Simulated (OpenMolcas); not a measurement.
# Fe²⁺ with 4 ligands (chloride): CASSCF and CASPT2 levels and susceptibility, part 2 of 2

Which state of Fe²⁺ lies lowest among these ligands, how large is the field, and what χT follows?

OpenMolcas 26.06; ANO-RCC-VTZP, DKH2, active space 6 electrons in 5 orbitals (3d), orbitals: per spin and parity. Surroundings: 4 ligands (chloride) in tetrahedron coordination (Td) at 2.56 Å. A charge of +0.5 e stands 2.8 Å behind each ligand. Ligand basis ANO-RCC-VDZP. The steps go on from the part before.

### Step 8. CASPT2: IPEA 0.25, real shift 0.3 (closed shells correlated: 3s 3p of the metal, with ligand shells; the Frozen line counts the rest)

The input, a.inp:

```
>>> COPY JOB001 $Project.JobIph
&CASPT2
Multistate=5 1 2 3 4 5
NoMult
Frozen=25
IPEA=0.25
Shift=0.3
MaxIter=60
WThr=0.0 0.3 0.05
PrWF=0.5
NoMix
>>> COPY JOB002 $Project.JobIph
&CASPT2
Multistate=45 1 2 3 4 5 6 7 8 9 10 11 12 13 14 15 16 17 18 19 20 21 22
23 24 25 26 27 28 29 30 31 32 33 34 35 36 37 38 39 40 41 42 43 44 45
NoMult
Frozen=25
IPEA=0.25
Shift=0.3
MaxIter=60
WThr=0.0 0.3 0.05
PrWF=0.5
NoMix
>>> COPY JOB003 $Project.JobIph
&CASPT2
Multistate=50 1 2 3 4 5 6 7 8 9 10 11 12 13 14 15 16 17 18 19 20 21 22
23 24 25 26 27 28 29 30 31 32 33 34 35 36 37 38 39 40 41 42 43 44 45 46
47 48 49 50
NoMult
Frozen=25
IPEA=0.25
Shift=0.3
MaxIter=60
WThr=0.0 0.3 0.05
PrWF=0.5
NoMix
```

The log of the run:

```text
Orbital specifications:
      -----------------------

      Symmetry species                           1
                                                 a
      Frozen orbitals                           25
      Inactive orbitals                         20
      Active orbitals                            5
      Secondary orbitals                        81
      Deleted orbitals                           0
      Number of basis functions                131
Type of calculation                        SS-CASPT2
      Fock operator                              state-specific
      IPEA shift                                 0.25
      Real shift                                 0.30
      Imaginary shift                            0.00
      The input orbitals will be transformed to quasi-canonical
Reference energy:       -3115.7891696606
      E2 (Non-variational):      -1.0244477023
      Shift correction:          -0.0833713420
      E2 (Variational):          -1.1078190442
      Total energy:           -3116.8969887049
      Residual norm:              0.0000003457
      Reference weight:           0.78253
      Contributions to the CASPT2 correlation energy
      Active & Virtual Only:         -0.1299992139
      One Inactive Excited:          -0.2421780531
      Two Inactive Excited:          -0.6522704353
Reference energy:       -3115.7891696606
      E2 (Non-variational):      -1.0244485677
      Shift correction:          -0.0833711673
      E2 (Variational):          -1.1078197350
      Total energy:           -3116.8969893956
      Residual norm:              0.0000003459
      Reference weight:           0.78253
      Contributions to the CASPT2 correlation energy
      Active & Virtual Only:         -0.1300004207
      One Inactive Excited:          -0.2421776783
      Two Inactive Excited:          -0.6522704687
::    CASPT2 Root  1     Total energy:  -3116.89698870
::    CASPT2 Root  2     Total energy:  -3116.89698940
::    CASPT2 Root  3     Total energy:  -3116.88992815
::    CASPT2 Root  4     Total energy:  -3116.88992155
::    CASPT2 Root  5     Total energy:  -3116.88994572
Orbital specifications:
      -----------------------

      Symmetry species                           1
                                                 a
      Frozen orbitals                           25
      Inactive orbitals                         20
      Active orbitals                            5
      Secondary orbitals                        81
      Deleted orbitals                           0
      Number of basis functions                131
Type of calculation                        SS-CASPT2
      Fock operator                              state-specific
      IPEA shift                                 0.25
      Real shift                                 0.30
      Imaginary shift                            0.00
      The input orbitals will be transformed to quasi-canonical
Reference energy:       -3115.6913956997
      E2 (Non-variational):      -1.0370870324
      Shift correction:          -0.0843382830
      E2 (Variational):          -1.1214253154
      Total energy:           -3116.8128210151
      Residual norm:              0.0000002000
      Reference weight:           0.78056
      Contributions to the CASPT2 correlation energy
      Active & Virtual Only:         -0.1324971617
      One Inactive Excited:          -0.2545978084
      Two Inactive Excited:          -0.6499920623
Reference energy:       -3115.6913956996
      E2 (Non-variational):      -1.0370436028
      Shift correction:          -0.0843237959
      E2 (Variational):          -1.1213673986
      Total energy:           -3116.8127630983
      Residual norm:              0.0000001970
      Reference weight:           0.78059
      Contributions to the CASPT2 correlation energy
      Active & Virtual Only:         -0.1324864734
      One Inactive Excited:          -0.2545776555
      Two Inactive Excited:          -0.6499794738
::    CASPT2 Root  1     Total energy:  -3116.81282102
::    CASPT2 Root  2     Total energy:  -3116.81276310
::    CASPT2 Root  3     Total energy:  -3116.81275923
::    CASPT2 Root  4     Total energy:  -3116.81172751
::    CASPT2 Root  5     Total energy:  -3116.81147700
::    CASPT2 Root  6     Total energy:  -3116.80848752
::    CASPT2 Root  7     Total energy:  -3116.80873887
::    CASPT2 Root  8     Total energy:  -3116.80851286
::    CASPT2 Root  9     Total energy:  -3116.80917815
::    CASPT2 Root 10     Total energy:  -3116.80900782
::    CASPT2 Root 11     Total energy:  -3116.80916949
::    CASPT2 Root 12     Total energy:  -3116.80804187
::    CASPT2 Root 13     Total energy:  -3116.80801392
::    CASPT2 Root 14     Total energy:  -3116.80806399
::    CASPT2 Root 15     Total energy:  -3116.80479820
::    CASPT2 Root 16     Total energy:  -3116.80134770
::    CASPT2 Root 17     Total energy:  -3116.80118745
::    CASPT2 Root 18     Total energy:  -3116.80113123
::    CASPT2 Root 19     Total energy:  -3116.79092896
::    CASPT2 Root 20     Total energy:  -3116.79092903
::    CASPT2 Root 21     Total energy:  -3116.79021660
::    CASPT2 Root 22     Total energy:  -3116.79365950
::    CASPT2 Root 23     Total energy:  -3116.78909302
::    CASPT2 Root 24     Total energy:  -3116.78907010
::    CASPT2 Root 25     Total energy:  -3116.78897648
::    CASPT2 Root 26     Total energy:  -3116.78933162
::    CASPT2 Root 27     Total energy:  -3116.78897320
::    CASPT2 Root 28     Total energy:  -3116.78211548
::    CASPT2 Root 29     Total energy:  -3116.78211598
::    CASPT2 Root 30     Total energy:  -3116.78193768
Orbital specifications:
      -----------------------

      Symmetry species                           1
                                                 a
      Frozen orbitals                           25
      Inactive orbitals                         20
      Active orbitals                            5
      Secondary orbitals                        81
      Deleted orbitals                           0
      Number of basis functions                131
Type of calculation                        SS-CASPT2
      Fock operator                              state-specific
      IPEA shift                                 0.25
      Real shift                                 0.30
      Imaginary shift                            0.00
      The input orbitals will be transformed to quasi-canonical
Reference energy:       -3115.6425680903
      E2 (Non-variational):      -1.0442086238
      Shift correction:          -0.0850507997
      E2 (Variational):          -1.1292594235
      Total energy:           -3116.7718275138
      Residual norm:              0.0000001620
      Reference weight:           0.77912
      Contributions to the CASPT2 correlation energy
      Active & Virtual Only:         -0.1339970799
      One Inactive Excited:          -0.2619277086
      Two Inactive Excited:          -0.6482838353
Reference energy:       -3115.6425680902
      E2 (Non-variational):      -1.0440352799
      Shift correction:          -0.0850440857
      E2 (Variational):          -1.1290793656
      Total energy:           -3116.7716474558
      Residual norm:              0.0000001791
      Reference weight:           0.77913
      Contributions to the CASPT2 correlation energy
      Active & Virtual Only:         -0.1339275833
      One Inactive Excited:          -0.2618512412
      Two Inactive Excited:          -0.6482564555
::    CASPT2 Root  1     Total energy:  -3116.77182751
::    CASPT2 Root  2     Total energy:  -3116.77164746
::    CASPT2 Root  3     Total energy:  -3116.77007095
::    CASPT2 Root  4     Total energy:  -3116.77028381
::    CASPT2 Root  5     Total energy:  -3116.77003377
::    CASPT2 Root  6     Total energy:  -3116.76997528
::    CASPT2 Root  7     Total energy:  -3116.76893687
::    CASPT2 Root  8     Total energy:  -3116.76903934
::    CASPT2 Root  9     Total energy:  -3116.76889678
::    CASPT2 Root 10     Total energy:  -3116.76793467
::    CASPT2 Root 11     Total energy:  -3116.76644268
::    CASPT2 Root 12     Total energy:  -3116.76687916
::    CASPT2 Root 13     Total energy:  -3116.76625738
::    CASPT2 Root 14     Total energy:  -3116.76314799
::    CASPT2 Root 15     Total energy:  -3116.76379951
::    CASPT2 Root 16     Total energy:  -3116.76389840
::    CASPT2 Root 17     Total energy:  -3116.75772084
::    CASPT2 Root 18     Total energy:  -3116.75691568
::    CASPT2 Root 19     Total energy:  -3116.74841847
::    CASPT2 Root 20     Total energy:  -3116.74830799
::    CASPT2 Root 21     Total energy:  -3116.74808186
::    CASPT2 Root 22     Total energy:  -3116.74605706
::    CASPT2 Root 23     Total energy:  -3116.73979594
::    CASPT2 Root 24     Total energy:  -3116.74589010
::    CASPT2 Root 25     Total energy:  -3116.74588183
::    CASPT2 Root 26     Total energy:  -3116.73419918
::    CASPT2 Root 27     Total energy:  -3116.73418136
::    CASPT2 Root 28     Total energy:  -3116.73417480
::    CASPT2 Root 29     Total energy:  -3116.71171773
::    CASPT2 Root 30     Total energy:  -3116.71201724
```

This run took 11 min in all on 1 thread of Arm Neoverse V1, shared host.

SS-CASPT2: lowest energy less the reference's lowest, -1.1078 hartree; reference weights 0.767 to 0.783.

States without spin-orbit coupling:

| state | degeneracy | E (cm-1) | free-ion L (%) |
| --- | --- | --- | --- |
| 5E | 2 | 0 | D (100) |
| 5T2 | 3 | 1549 | D (100) |
| 3T1 | 3 | 18482 | H (91) |
| 3E | 2 | 18740 | H (100) |
| 3T1 | 3 | 19285 | H (85) |
| 3T2 | 3 | 19404 | H (94) |
| 3T1 | 3 | 19522 | P (59) |
| 3A2 | 1 | 20234 | F (100) |
| 3T2 | 3 | 21018 | F (90) |
| 3A1 | 1 | 22678 | G (100) |
| 3T1 | 3 | 23330 | F (73) |
| 3E | 2 | 23667 | G (99) |
| 3T1 | 3 | 23691 | G (93) |
| 3T2 | 3 | 25225 | G (96) |
| 1E | 2 | 27490 | I (95) |
| 1T2 | 3 | 27842 | I (89) |
| 1A2 | 1 | 27876 | I (100) |
| 1T2 | 3 | 28100 | I (62) |
| 1A1 | 1 | 28324 | I (72) |
| 1T1 | 3 | 28633 | I (77) |
| 3E | 2 | 29085 | D (100) |
| 1T2 | 3 | 29272 | G (52) |
| 3T2 | 3 | 29997 | D (100) |
| 1E | 2 | 30654 | G (95) |

With spin-orbit coupling:

```csv
E (cm-1),Degeneracy,Label,2S+1
0,1,A1,5
28,3,T1,5
57,2,E,5
100,3,T2,5
150,1,A2,5
1410,3,T2,5
1630,3,T1,5
1670,2,E,5
1910,3,T2,5
1970,3,T1,5
2020,1,A1,5
18440,1,A1,3
18510,3,T1,3
18580,3,T2,3
18650,2,E,3
18860,3,T2,3
18870,3,T1,3
19070,2,E,3
19090,3,T2,3
19330,2,E,3
19350,1,A2,3
19360,3,T2,3
19470,3,T1,3
19540,3,T2,3
```

Powder χT (cm³ K/mol): 0.43 at 2 K, 1.07 at 5 K, 2.06 at 10 K, 3.15 at 20 K, 3.81 at 50 K, 3.93 at 100 K, 3.95 at 150 K, 3.96 at 200 K, 3.98 at 250 K, 3.99 at 300 K.

### Step 9. The methods side by side

A. CASSCF
B. SS-CASPT2, IPEA 0.25, imaginary shift 0.1 (closed shells correlated: 3s 3p of the metal, with ligand shells; the Frozen line counts the rest)
C. SS-CASPT2, IPEA 0.25, real shift 0.3 (closed shells correlated: 3s 3p of the metal, with ligand shells; the Frozen line counts the rest)

```
method  ground state  first state of that spin (cm-1)  first gap with spin-orbit (cm-1)  χT at 300 K
     A            5E                         5T2 1414                              28.8         4.08
     B            5E                         5T2 1534                              28.3         4.00
     C            5E                         5T2 1549                              28.2         3.99
```

### Step 10. What came out

The summary covers parts 1 to 2.

| quantity | value |
| --- | --- |
| method | SS-CASPT2, IPEA 0.25, imaginary shift 0.1 (closed shells correlated: 3s 3p of the metal, with ligand shells; the Frozen line counts the rest) |
| spin-free ground state | 5E, 2-fold in its orbital part |
| first state of the same spin within the active space | 5T2 at 1530 cm⁻¹ |
| lowest level | 1-fold A1 |
| next level | 28.3 cm⁻¹ |
| χT at 300 K | 4.00 cm³ K/mol |
| effective moment at 300 K | 5.66 μB |

Cost by method:

```
                                              method  time of its own steps  time with the reference
                                           A. CASSCF                   83 s                     83 s
B. SS-CASPT2, IPEA 0.25, imaginary shift 0.1, +3s 3p                 12 min                   14 min
     C. SS-CASPT2, IPEA 0.25, real shift 0.3, +3s 3p                 11 min                   13 min
```

Times are of one thread on a shared host.

**Reading.** The spin-free ground state (5E) comes to 100 % from free-ion D terms and keeps the highest spin of the shell. χT at 300 K is 4.00, against 3.01 cm³ K/mol for the spin alone, so orbital moment adds to it. An active space of the d shell alone favours high spin; real ions in strong fields can be low spin. CASPT2 does not keep the components of a term degenerate, and the means are used. An orbital doublet at a regular site is open to a Jahn-Teller distortion, which this geometry leaves out. With one d shell, CASPT2 may overshoot the field of a late 3d ion.
